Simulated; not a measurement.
# PtRh3: the cost of one run

Computed with an electronic-structure code (DFT PBE, scalar-relativistic, plane waves, PAW, unless a step's input says otherwise).

**1. Starting point**

The structure is tetragonal, space group I4/mmm (No. 139). Conventional cell: a = 3.838 Å, b = 3.838 Å, c = 7.689 Å, α = 90.00°, β = 90.00°, γ = 90.00°. Rh (site symmetry -4m2) is surrounded by 8 Rh at 2.71 to 2.72 Å and 4 Pt at 2.72 Å. Rh (site symmetry 4/mmm) is surrounded by 4 Pt at 2.71 Å and 8 Rh at 2.72 Å. Pt (site symmetry 4/mmm) is surrounded by 12 Rh at 2.71 to 2.72 Å.

As a file:

```
CELL_PARAMETERS angstrom
-1.91916 1.91916 3.84464
1.91916 -1.91916 3.84464
1.91916 1.91916 -3.84464
ATOMIC_POSITIONS crystal
Rh 0.75000 0.25000 0.50000
Rh 0.25000 0.75000 0.50000
Rh 0.50000 0.50000 0.00000
Pt 0.00000 0.00000 0.00000
```

The structure comes from the Materials Project (structure only).

**2. One atom moved**

What differs from the listed cell: atom 1 (Rh) moved by 0.04 Å.

input.yaml reads:

```yaml
crystal:
  lattice:
    - [-1.9191582, 1.9191582, 3.84464319]
    - [1.9191582, -1.9191582, 3.84464319]
    - [1.9191582, 1.9191582, -3.84464319]
  atoms:
    - { symbol: Rh, position: [0.7558522986, 0.2558522986, 0.5] }
    - { symbol: Rh, position: [0.25, 0.75, 0.5] }
    - { symbol: Rh, position: [0.5, 0.5, 0.0] }
    - { symbol: Pt, position: [0.0, 0.0, 0.0] }
basis:
  ecutwfc: 420
kpoints:
  mp_grid: { grid: [14, 14, 14] }
hamiltonian:
  xc: pbe
scf:
  occupations: { method: gaussian, width: 0.1 }
output:
  forces: true
  stress: true
  eigenvalues: true
```

The run is started by

```sh
$ dft run input.yaml --threads 1 --pin off --max-ram 1331MiB --backend cpu --events-out ev --progress --plain --runs-dir out
```

**Question.** How long does this run take on 1 thread of an x86-64 CPU, shared host, and how much memory does it need?

About 2.3 min, with a peak of 1 GiB.
